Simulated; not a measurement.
**TeAs2: what a guessed cell relaxes into**

Where does this trial cell of TeAs2 go when cell and atoms are let free?

Method: DFT PBE, scalar-relativistic, plane waves, PAW.

2 further runs of the same task are left out: 1 that didn't finish, 1 set aside as unsound or not needed.

**1. The starting structure**

It takes space group P4/mmm (No. 123, tetragonal). The conventional cell has a = 3.650 Å, b = 3.650 Å, c = 5.928 Å, α = 90.00°, β = 90.00°, γ = 90.00°. Te (site symmetry 4/mmm) is surrounded by 4 As at 1.82 Å. As (site symmetry mmm) is surrounded by 2 Te at 1.82 Å.

Structure file:

```
Te As
1.0
     3.64977    0.00000    0.00000
     0.00000    3.64977    0.00000
     0.00000    0.00000    5.92817
Te As
1 2
Direct
  0.50000 0.50000 0.00000
  0.00000 0.50000 0.00000
  0.50000 0.00000 0.00000
```

Recipe of the guess: random cell by space group and Wyckoff sites (P4/mmm, No. 123). Its size is a rough estimate.

**2. Probe: one point on a coarse mesh**

input.yaml

```yaml
crystal:
  lattice:
    - [3.64977273, 0.0, 0.0]
    - [0.0, 3.64977273, 0.0]
    - [0.0, 0.0, 5.92817246]
  atoms:
    - { symbol: Te, position: [0.5, 0.5, 0.0] }
    - { symbol: As, position: [0.0, 0.5, 0.0] }
    - { symbol: As, position: [0.5, 0.0, 0.0] }
basis:
  ecutwfc: 420
kpoints:
  mp_grid: { grid: [6, 6, 4] }
hamiltonian:
  xc: pbe
scf:
  occupations: { method: gaussian, width: 0.1 }
  lower_state_search: "off"
output:
  forces: true
  stress: true
  eigenvalues: true
```

On the command line:

```sh
> dft run input.yaml --threads 1 --pin off --max-ram 2560MiB --backend cpu --events-out ev --progress --plain --runs-dir out
```

The program printed (excerpt; [...] marks lines left out):

```text
[...]
SCF converged after 9 iterations
Free energy (F): -16652.689125 eV
[...]
E sigma→0 (E₀):  -16652.680008 eV
Entropy (-TS):   -0.018235 eV (-6.078 meV/atom)
Fermi energy:    10.586954 eV
[...]
--- Forces (eV/Å), atoms counted from 1 ---
  atom   1  Te     0.00000000    -0.00000000     0.00000000
  atom   2  As     0.00000000    -0.00000000    -0.00000000
  atom   3  As     0.00000000     0.00000000     0.00000000
[...]
--- Stress (GPa, compression-positive) ---
      279.664776      -0.000000      -0.000000
       -0.000000     279.664776      -0.000000
       -0.000000      -0.000000      -0.289454
  P = ⅓ Tr σ = 186.3467 GPa (1863.467 kbar)
--- Band table (eV; the first three rows and the last of 30) ---
[...]
```

Wall time 3.8 s (1 thread of AMD EPYC 7R43 (Zen 3), shared host); peak memory 0.41 GiB.

From the probe: pressure 186.3 GPa, largest force 0.00 eV/Å, gap on this mesh none (metal). A cheap, loose relaxation comes first.

**3. Rough relaxation on the coarse mesh**

input.yaml: that of step 2 with these lines changed.

```diff
@@ -22 +22,6 @@
   eigenvalues: true
+relax:
+  adjacent_minimum: "off"
+  f_tol: 0.04
+  max_steps: 70
+  cell: { stress_tol: 0.4 }
```

On the command line:

```sh
> dft run input.yaml --threads 1 --pin off --max-ram 2560MiB --backend cpu --events-out ev --progress --plain --runs-dir out
```

The program printed:

```text
Warning: RAYON_NUM_THREADS=1 ignored (pool sized by the plan → 1); use --threads N
Engine: dft, x86_64-unknown-linux-gnu
Pseudopotentials: kind: paw
Pseudopotential: Te, paw, valence charge 16, recommended cutoff 420 eV (normal), Te.paw
Pseudopotential: As, paw, valence charge 15, recommended cutoff 420 eV (normal), As.paw
Functional definition: PBE
  parameter kappa = 0.804
  parameter beta = 0.06672455060314922
  exchange = pbe_x(kappa = kappa, mu = beta*pi^2/3)
  correlation = pbe_c(beta = beta)
Crystal: 3 atoms, lattice volume = 78.968 Å³
Basis set: ecut = 420 eV, 1515 PW (Γ), exchange–correlation on 50×50×80 points (8 copies of the dense FFT grid, shifted against one another)
Bands: 28, of which v1, the nominal top of the filled ones, is band 23 counted from 1 (22 counted from 0)
Symmetry: 16 space group operations
Space group: P4/mmm (ITA 123), of the structure as read, at distance tolerance 4.3e-5 Å
k-points: 30 of 144
Non-local potential: Te, projectors of the file, l = 0: 2, l = 1: 2, l = 2: 2, l = 3: 2
Non-local potential: As, projectors of the file, l = 0: 2, l = 1: 2, l = 2: 3, l = 3: 1
PAW form: soft (Blöchl's): semilocal exchange-correlation on the pseudo side does not see the compensation charge
PAW one-centre angular grid: Te, 590 points (default); XC on 64 Gauss nodes
PAW one-centre angular grid: As, 590 points (default); XC on 64 Gauss nodes
Initial density: superposition of atomic densities (neutral atoms: chi_scale 0, normalization atom), corrected by the library's trained network
Initial wavefunctions: pseudopotential atomic-orbital guess
Functional: x = pbe(κ = 0.804, μ = 0.2195149727645171), c = pbe(β = 0.06672455060314922)
SCF iter   1: F=—  HF=-16652.796865 eV  |F-HF|=—  |Δ(HF+E_count)|=         —  Δρ=1.71e-2  dr2=5.04e-1  ethr=1.77e-3  ⟨swp⟩=7.7  Hψ=4477  notcnv=0
preconditioner: auto → LDOS  [metal: Δε(μ)=0.091 eV  Ē_g=10.892 eV  σ=0.100 eV  W_gap=0.45  n_scr=20 (ndim 8)  ℏωp=15.8 eV  f_vac=0.403  D(μ)=3.37/eV (n_scr^D=36)  β→1.0]
SCF iter   2: F=—  HF=-16652.719645 eV  |F-HF|=—  |Δ(HF+E_count)|=   7.72e-2  Δρ=1.16e-2  dr2=1.05e-1  ethr=1.09e-3  ⟨swp⟩=3.1  Hψ=1588  notcnv=0  defer=14
SCF iter   3: F=—  HF=-16652.706502 eV  |F-HF|=—  |Δ(HF+E_count)|=   1.31e-2  Δρ=4.77e-3  dr2=5.14e-2  ethr=2.28e-4  ⟨swp⟩=2.2  Hψ=1596  notcnv=0  defer=14
SCF iter   4: F=—  HF=-16652.691377 eV  |F-HF|=—  |Δ(HF+E_count)|=   1.51e-2  Δρ=2.72e-3  dr2=8.01e-3  ethr=1.12e-4  ⟨swp⟩=2.0  Hψ=1668  notcnv=0  defer=14
SCF iter   5: F=—  HF=-16652.689254 eV  |F-HF|=—  |Δ(HF+E_count)|=   2.12e-3  Δρ=7.89e-4  dr2=7.21e-4  ethr=1.74e-5  ⟨swp⟩=2.6  Hψ=1453  notcnv=0  defer=14
SCF iter   6: F=—  HF=-16652.689164 eV  |F-HF|=—  |Δ(HF+E_count)|=   9.00e-5  Δρ=3.03e-4  dr2=1.55e-4  ethr=1.57e-6  ⟨swp⟩=2.6  Hψ=1543  notcnv=0  defer=14
SCF iter   7: F=—  HF=-16652.689116 eV  |F-HF|=—  |Δ(HF+E_count)|=   4.83e-5  Δρ=1.23e-4  dr2=1.36e-5  ethr=3.37e-7  ⟨swp⟩=2.0  Hψ=1371  notcnv=0  defer=14
SCF iter   8: F=—  HF=-16652.689125 eV  |F-HF|=—  |Δ(HF+E_count)|=   9.25e-6  Δρ=2.24e-5  dr2=6.13e-7  ethr=2.96e-8  ⟨swp⟩=2.0  Hψ=1398  notcnv=0  defer=14
iter 9 did not close the SCF: its close was put off until two iterations running show no level that it waits for move by more than its bar (scf_convergence_deferred on its scf_iter line)
SCF iter   9: F=-16652.689125 eV  HF=-16652.689125 eV  |F-HF|=2.38e-9  |Δ(HF+E_count)|=   2.01e-7  Δρ=4.41e-6  dr2=3.00e-8  ethr=2.17e-10  ⟨swp⟩=9.6  Hψ=4210  notcnv=0
iter 10 did not close the SCF: its close was put off until two iterations running show no level that it waits for move by more than its bar (scf_convergence_deferred on its scf_iter line)
SCF iter  10: F=-16652.689125 eV  HF=-16652.689125 eV  |F-HF|=1.96e-10  |Δ(HF+E_count)|=   1.11e-8  Δρ=7.11e-7  dr2=6.26e-10  ethr=6.53e-11  ⟨swp⟩=3.2  Hψ=2803  notcnv=0
SCF iter  11: F=-16652.689125 eV  HF=-16652.689125 eV  |F-HF|=2.18e-11  |Δ(HF+E_count)|=  5.82e-11  Δρ=1.94e-7  dr2=2.87e-11  ethr=1.36e-12  ⟨swp⟩=1.9  Hψ=2660  notcnv=0
SCF 1 converged in 11 iterations: F = -16652.689125 eV  dr2 = 2.87e-11
relax step   1: F+E_penalty+E_count = -16652.68912512 eV  Δ(F+E_penalty+E_count) = +0.000e0 eV  max|allowed force component| = 2.682e-29 eV/Å  Δτ_max = 0.0000 Å  P = +186.347 GPa  Ω = 78.968 Å³  (11 SCF iters, dr2 threshold 1.00e-7 eV, accepted)
[... from here on, the SCF cycles and remarks between the steps are left out ...]
relax step   2: F+E_penalty+E_count = -16664.23290147 eV  Δ(F+E_penalty+E_count) = -1.154e1 eV  max|allowed force component| = 2.367e-30 eV/Å  Δτ_max = 0.0000 Å  P = +127.913 GPa  Ω = 86.850 Å³  energy of the carried Pulay correction = -3.768e-3 eV  (10 SCF iters, dr2 threshold 3.00e-7 eV, accepted)
relax step   3: F+E_penalty+E_count = -16672.47372372 eV  Δ(F+E_penalty+E_count) = -8.241e0 eV  max|allowed force component| = 4.602e-31 eV/Å  Δτ_max = 0.0000 Å  P = +88.174 GPa  Ω = 95.112 Å³  energy of the carried Pulay correction = -7.370e-3 eV  (10 SCF iters, dr2 threshold 3.00e-7 eV, accepted)
relax step   4: F+E_penalty+E_count = -16678.43032776 eV  Δ(F+E_penalty+E_count) = -5.957e0 eV  max|allowed force component| = 2.367e-30 eV/Å  Δτ_max = 0.0000 Å  P = +56.936 GPa  Ω = 104.947 Å³  energy of the carried Pulay correction = -1.121e-2 eV  (6 SCF iters, dr2 threshold 3.00e-7 eV, accepted)
relax step   5: F+E_penalty+E_count = -16682.40825269 eV  Δ(F+E_penalty+E_count) = -3.978e0 eV  max|allowed force component| = 3.024e-30 eV/Å  Δτ_max = 0.0000 Å  P = +35.303 GPa  Ω = 113.561 Å³  energy of the carried Pulay correction = -1.435e-2 eV  (7 SCF iters, dr2 threshold 3.00e-7 eV, accepted)
relax step   6: F+E_penalty+E_count = -16684.86812433 eV  Δ(F+E_penalty+E_count) = -2.460e0 eV  max|allowed force component| = 5.259e-31 eV/Å  Δτ_max = 0.0000 Å  P = +20.808 GPa  Ω = 122.814 Å³  energy of the carried Pulay correction = -1.743e-2 eV  (6 SCF iters, dr2 threshold 3.00e-7 eV, accepted)
relax step   7: F+E_penalty+E_count = -16686.20716730 eV  Δ(F+E_penalty+E_count) = -1.339e0 eV  max|allowed force component| = 2.104e-30 eV/Å  Δτ_max = 0.0000 Å  P = +7.857 GPa  Ω = 131.820 Å³  energy of the carried Pulay correction = -2.023e-2 eV  (6 SCF iters, dr2 threshold 3.00e-7 eV, accepted)
relax step   8: F+E_penalty+E_count = -16686.58383028 eV  Δ(F+E_penalty+E_count) = -3.767e-1 eV  max|allowed force component| = 1.394e-29 eV/Å  Δτ_max = 0.0000 Å  P = +0.882 GPa  Ω = 131.842 Å³  energy of the carried Pulay correction = -2.056e-2 eV  (6 SCF iters, dr2 threshold 3.00e-7 eV, accepted)
relax step   9: F+E_penalty+E_count = -16686.67603503 eV  Δ(F+E_penalty+E_count) = -9.220e-2 eV  max|allowed force component| = 1.972e-30 eV/Å  Δτ_max = 0.0000 Å  P = +0.331 GPa  Ω = 125.932 Å³  energy of the carried Pulay correction = -1.910e-2 eV  (5 SCF iters, dr2 threshold 3.00e-7 eV, accepted)
relax step  10: F+E_penalty+E_count = -16686.75298902 eV  Δ(F+E_penalty+E_count) = -7.695e-2 eV  max|allowed force component| = 3.550e-30 eV/Å  Δτ_max = 0.0000 Å  P = -0.373 GPa  Ω = 120.150 Å³  energy of the carried Pulay correction = -1.757e-2 eV  (5 SCF iters, dr2 threshold 3.00e-7 eV, accepted)
relax step  11: F+E_penalty+E_count = -16686.82288223 eV  Δ(F+E_penalty+E_count) = -6.989e-2 eV  max|allowed force component| = 1.709e-30 eV/Å  Δτ_max = 0.0000 Å  P = -0.578 GPa  Ω = 113.845 Å³  energy of the carried Pulay correction = -1.576e-2 eV  (5 SCF iters, dr2 threshold 3.00e-7 eV, accepted)
relax step  12: F+E_penalty+E_count = -16686.88995873 eV  Δ(F+E_penalty+E_count) = -6.708e-2 eV  max|allowed force component| = 1.841e-30 eV/Å  Δτ_max = 0.0000 Å  P = -0.532 GPa  Ω = 107.217 Å³  energy of the carried Pulay correction = -1.369e-2 eV  (5 SCF iters, dr2 threshold 3.00e-7 eV, accepted)
relax step  13: F+E_penalty+E_count = -16686.99027566 eV  Δ(F+E_penalty+E_count) = -1.003e-1 eV  max|allowed force component| = 3.114e-30 eV/Å  Δτ_max = 0.0000 Å  P = -0.604 GPa  Ω = 100.507 Å³  energy of the carried Pulay correction = -1.143e-2 eV  (6 SCF iters, dr2 threshold 3.00e-7 eV, accepted)
relax step  14: F+E_penalty+E_count = -16687.17862527 eV  Δ(F+E_penalty+E_count) = -1.883e-1 eV  max|allowed force component| = 3.418e-30 eV/Å  Δτ_max = 0.0000 Å  P = -1.034 GPa  Ω = 93.929 Å³  energy of the carried Pulay correction = -9.026e-3 eV  (5 SCF iters, dr2 threshold 3.00e-7 eV, accepted)
relax step  15: F+E_penalty+E_count = -16687.37296775 eV  Δ(F+E_penalty+E_count) = -1.943e-1 eV  max|allowed force component| = 2.498e-30 eV/Å  Δτ_max = 0.0000 Å  P = -1.088 GPa  Ω = 87.259 Å³  energy of the carried Pulay correction = -6.380e-3 eV  (5 SCF iters, dr2 threshold 3.00e-7 eV, accepted)
relax step  16: F+E_penalty+E_count = -16687.43017805 eV  Δ(F+E_penalty+E_count) = -5.721e-2 eV  max|allowed force component| = 4.306e-30 eV/Å  Δτ_max = 0.0000 Å  P = +1.174 GPa  Ω = 80.263 Å³  energy of the carried Pulay correction = -3.325e-3 eV  (6 SCF iters, dr2 threshold 3.00e-7 eV, accepted)
relax step  17: F+E_penalty+E_count = -16687.43188122 eV  Δ(F+E_penalty+E_count) = -1.703e-3 eV  max|allowed force component| = 1.583e-29 eV/Å  Δτ_max = 0.0000 Å  P = -0.405 GPa  Ω = 81.178 Å³  energy of the carried Pulay correction = -3.768e-3 eV  (4 SCF iters, dr2 threshold 3.00e-7 eV, accepted)
relax step  18: F+E_penalty+E_count = -16687.43288106 eV  Δ(F+E_penalty+E_count) = -9.998e-4 eV  max|allowed force component| = 5.062e-30 eV/Å  Δτ_max = 0.0000 Å  P = -0.057 GPa  Ω = 81.347 Å³  energy of the carried Pulay correction = -3.834e-3 eV  (4 SCF iters, dr2 threshold 3.00e-7 eV, accepted)
relax step  19: F+E_penalty+E_count = -16687.41996908 eV  Δ(F+E_penalty+E_count) = +1.291e-2 eV  max|allowed force component| = 4.733e-29 eV/Å  Δτ_max = 0.0000 Å  P = +1.306 GPa  Ω = 83.230 Å³  energy of the carried Pulay correction = -4.624e-3 eV  (6 SCF iters, rejected (line search))
relax step  20: F+E_penalty+E_count = -16687.43335395 eV  Δ(F+E_penalty+E_count) = -4.729e-4 eV  max|allowed force component| = 7.889e-31 eV/Å  Δτ_max = 0.0000 Å  P = +0.026 GPa  Ω = 81.696 Å³  energy of the carried Pulay correction = -3.985e-3 eV  (6 SCF iters, accepted)
relax step  21: F+E_penalty+E_count = -16688.50237544 eV  Δ(F+E_penalty+E_count) = -1.069e0 eV  max|allowed force component| = 2.367e-30 eV/Å  Δτ_max = 0.0000 Å  P = +13.739 GPa  Ω = 81.696 Å³  stress off target by 2.03e1 GPa  SCF on the basis re-selected at this cell (its energy is not comparable with the rows above)  (7 SCF iters)
relax step  22: F+E_penalty+E_count = -16688.83282651 eV  Δ(F+E_penalty+E_count) = -3.305e-1 eV  max|allowed force component| = 2.247e-30 eV/Å  Δτ_max = 0.0000 Å  P = +10.088 GPa  Ω = 84.008 Å³  energy of the carried Pulay correction = -3.972e-4 eV  (5 SCF iters, dr2 threshold 3.00e-7 eV, accepted)
relax step  23: F+E_penalty+E_count = -16689.29449948 eV  Δ(F+E_penalty+E_count) = -4.617e-1 eV  max|allowed force component| = 4.930e-31 eV/Å  Δτ_max = 0.0000 Å  P = +6.622 GPa  Ω = 85.729 Å³  energy of the carried Pulay correction = -7.488e-4 eV  (6 SCF iters, dr2 threshold 3.00e-7 eV, accepted)
relax step  24: F+E_penalty+E_count = -16689.77180193 eV  Δ(F+E_penalty+E_count) = -4.773e-1 eV  max|allowed force component| = 4.207e-30 eV/Å  Δτ_max = 0.0000 Å  P = +7.126 GPa  Ω = 81.784 Å³  energy of the carried Pulay correction = -8.027e-5 eV  (6 SCF iters, dr2 threshold 3.00e-7 eV, accepted)
relax step  25: F+E_penalty+E_count = -16689.97093627 eV  Δ(F+E_penalty+E_count) = -1.991e-1 eV  max|allowed force component| = 3.681e-30 eV/Å  Δτ_max = 0.0000 Å  P = +2.651 GPa  Ω = 87.279 Å³  energy of the carried Pulay correction = -1.126e-3 eV  (6 SCF iters, dr2 threshold 3.00e-7 eV, accepted)
relax step  26: F+E_penalty+E_count = -16690.02534121 eV  Δ(F+E_penalty+E_count) = -5.440e-2 eV  max|allowed force component| = 7.626e-30 eV/Å  Δτ_max = 0.0000 Å  P = +0.045 GPa  Ω = 91.566 Å³  energy of the carried Pulay correction = -2.234e-3 eV  (6 SCF iters, dr2 threshold 3.00e-7 eV, accepted)
relax step  27: F+E_penalty+E_count = -16690.03434922 eV  Δ(F+E_penalty+E_count) = -9.008e-3 eV  max|allowed force component| = 1.354e-29 eV/Å  Δτ_max = 0.0000 Å  P = +0.206 GPa  Ω = 91.566 Å³  stress off target by 4.90e-1 GPa  SCF on the basis re-selected at this cell (its energy is not comparable with the rows above)  (6 SCF iters)
relax step  28: F+E_penalty+E_count = -16690.03551421 eV  Δ(F+E_penalty+E_count) = -1.165e-3 eV  max|allowed force component| = 3.418e-30 eV/Å  Δτ_max = 0.0000 Å  P = -0.009 GPa  Ω = 92.024 Å³  energy of the carried Pulay correction = -6.313e-5 eV  (5 SCF iters, dr2 threshold 3.00e-7 eV, accepted)
relax step  29: F+E_penalty+E_count = -16690.03558074 eV  Δ(F+E_penalty+E_count) = -6.653e-5 eV  max|allowed force component| = 2.301e-30 eV/Å  Δτ_max = 0.0000 Å  P = -0.009 GPa  Ω = 92.024 Å³  stress off target by 9.02e-2 GPa  SCF on the basis re-selected at this cell (its energy is not comparable with the rows above)  (4 SCF iters)
basis re-selected at this cell: Δ(F+E_penalty+E_count) = -6.653e-5 eV, ΔP = -0.001 GPa vs the last step (what re-selecting the basis moved, of the pressure what is left beyond the Pulay correction that the steps carried, after the strain that the cell walked since its last selection, with what the two solves' SCF thresholds leave and, on support functions, any second-order correction that the steps lacked; it is no measure of the basis error at this ecutwfc). This SCF's stress stands 9.02e-2 GPa from its target on what of the cell is left free (relax.cell.stress_tol is 4.00e-1 GPa) and its largest allowed force component is 2.30e-30 eV/Å (relax.f_tol is 4.00e-2 eV/Å): within both
SCF converged after 4 iterations
Free energy (F): -16690.035581 eV
Harris-Foulkes:  -16690.035581 eV  (|F-HF|=5.95e-9)
Internal energy: -16690.026895 eV  (E = F + TS)
E sigma→0 (E₀):  -16690.031238 eV
Entropy (-TS):   -0.008685 eV (-2.895 meV/atom)
Fermi energy:    7.071460 eV
--- Per-component energies (eV) ---
  E_band       = -854.209419
  E_kinetic    = 382.523619
  E_local      = -5678.980993  (includes V_loc(G=0)·N_el)
  E_nonlocal   = -1652.511246
  E_hartree    = 3133.456877
  E_xc         = -280.543091
  E_vxc        = -259.526606  (∫ρ·V_xc dr)
  E_paw        = -8330.695302  (= ΣΔE_a)
  E_vpaw       = 87.370802  (= ΣTr[D̂ρ^β])
  E_aug_tail   = -0.000179  (compensation charges beyond the density's cutoff)
  E_ewald      = -4263.276580
  E_smearing   = -0.008685  (= −TS)
  E_closure    = 0.000000  (closes the sum)
  Σ components = -16690.035581   (vs F -16690.035581, Δ=0.00e0)
--- Forces (eV/Å), atoms counted from 1 ---
  atom   1  Te     0.00000000     0.00000000     0.00000000
  atom   2  As    -0.00000000     0.00000000     0.00000000
  atom   3  As     0.00000000    -0.00000000     0.00000000
  max |Σ_I F_I| component: 5.13e-30 eV/Å
--- Stress (GPa, compression-positive) ---
       -0.059261      -0.000000      -0.000000
       -0.000000      -0.059261       0.000000
       -0.000000       0.000000       0.090161
  P = ⅓ Tr σ = -0.0095 GPa (-0.095 kbar)
--- Band table (eV; the first three rows and the last of 30) ---
  k-point 0: bands = ["-30.6635", "-30.5617", "-30.5564", "-30.5564", "-30.5481", "-28.6454", "-28.6417", "-28.6184", "-28.6184", "-28.6052", "-28.6035", "-28.5782", "-28.5772", "-28.5621", "-28.5621", "-7.0330", "-3.6640", "-2.3543", "1.0524", "1.0524", "6.2255", "6.2255", "9.7354", "11.0365", "11.2997", "11.7979", "11.9249", "11.9249"]
[... 3 lines left out ...]
--- Relaxed structure (26 steps of the walk, 25 accepted, 3 SCFs on fresh bases) ---
  F+E_penalty+E_count = -16690.03558074 eV   max|allowed force component| = 2.301e-30 eV/Å   (the final SCF, on the basis selected at the relaxed cell)
  cell:  # Å, volume = 92.0239 Å³
    - [5.583566212626054, 2.422284329033331e-32, -3.684405631136088e-32]
    - [2.7171978300950937e-32, 5.583566212626054, 3.174456157465622e-33]
    - [-6.798167703140183e-32, 5.156135726885417e-33, 2.9517341797630015]
  atoms:
    - { symbol: Te, position: [0.5, 0.5, 8.24353424783943e-35] }
    - { symbol: As, position: [2.1480106895257053e-35, 0.5, -1.100231351843882e-34] }
    - { symbol: As, position: [0.5, 1.77197571593387e-34, 2.7587792705996893e-35] }
```

Wall time 1.7 min (1 thread of AMD EPYC 7R43 (Zen 3), shared host); peak memory 0.44 GiB.

The steps of the relaxation:

| step | energy from step 1 (eV/cell) | largest force component (eV/Å) | pressure (GPa) | volume (Å³) |
| --- | --- | --- | --- | --- |
| 1 | 0.0000 | 0.0000 | 186.35 | 78.97 |
| 2 | -11.5438 | 0.0000 | 127.91 | 86.85 |
| 3 | -19.7846 | 0.0000 | 88.17 | 95.11 |
| 4 | -25.7412 | 0.0000 | 56.94 | 104.95 |
| 5 | -29.7191 | 0.0000 | 35.30 | 113.56 |
| 6 | -32.1790 | 0.0000 | 20.81 | 122.81 |
| 7 | -33.5180 | 0.0000 | 7.86 | 131.82 |
| 8 | -33.8947 | 0.0000 | 0.88 | 131.84 |
| 9 | -33.9869 | 0.0000 | 0.33 | 125.93 |
| 10 | -34.0639 | 0.0000 | -0.37 | 120.15 |
| 11 | -34.1338 | 0.0000 | -0.58 | 113.85 |
| 12 | -34.2008 | 0.0000 | -0.53 | 107.22 |
| 13 | -34.3012 | 0.0000 | -0.60 | 100.51 |
| 14 | -34.4895 | 0.0000 | -1.03 | 93.93 |
| 15 | -34.6838 | 0.0000 | -1.09 | 87.26 |
| 16 | -34.7411 | 0.0000 | 1.17 | 80.26 |
| 17 | -34.7428 | 0.0000 | -0.40 | 81.18 |
| 18 | -34.7438 | 0.0000 | -0.06 | 81.35 |
| 19 | -34.7308 | 0.0000 | 1.31 | 83.23 |
| 20 | -34.7442 | 0.0000 | 0.03 | 81.70 |
| 21 | -35.8132 | 0.0000 | 13.74 | 81.70 |
| 22 | -36.1437 | 0.0000 | 10.09 | 84.01 |
| 23 | -36.6054 | 0.0000 | 6.62 | 85.73 |
| 24 | -37.0827 | 0.0000 | 7.13 | 81.78 |
| 25 | -37.2818 | 0.0000 | 2.65 | 87.28 |
| 26 | -37.3362 | 0.0000 | 0.04 | 91.57 |
| 27 | -37.3452 | 0.0000 | 0.21 | 91.57 |
| 28 | -37.3464 | 0.0000 | -0.01 | 92.02 |
| 29 | -37.3465 | 0.0000 | -0.01 | 92.02 |

Step 1 is the start. Steps 21, 27, 29 each repeat the geometry before them on a plane-wave basis chosen anew, so the energy can jump there without any move. Step 19 was tried and not accepted.

|  | before | after | change |
| --- | --- | --- | --- |
| a (Å) | 3.650 | 5.584 | +53.0 % |
| b (Å) | 3.650 | 5.584 | +53.0 % |
| c (Å) | 5.928 | 2.952 | -50.2 % |
| volume (Å³/atom) | 26.32 | 30.67 | +16.5 % |
| shortest distance (Å) | 1.825 | 2.792 | +53.0 % |
| space group (0.01 Å) | P4/mmm | P4/mmm | same |

The run keeps the 16 symmetry operations of the start, so it could not have lowered the symmetry.

[end of part 1 of 3]
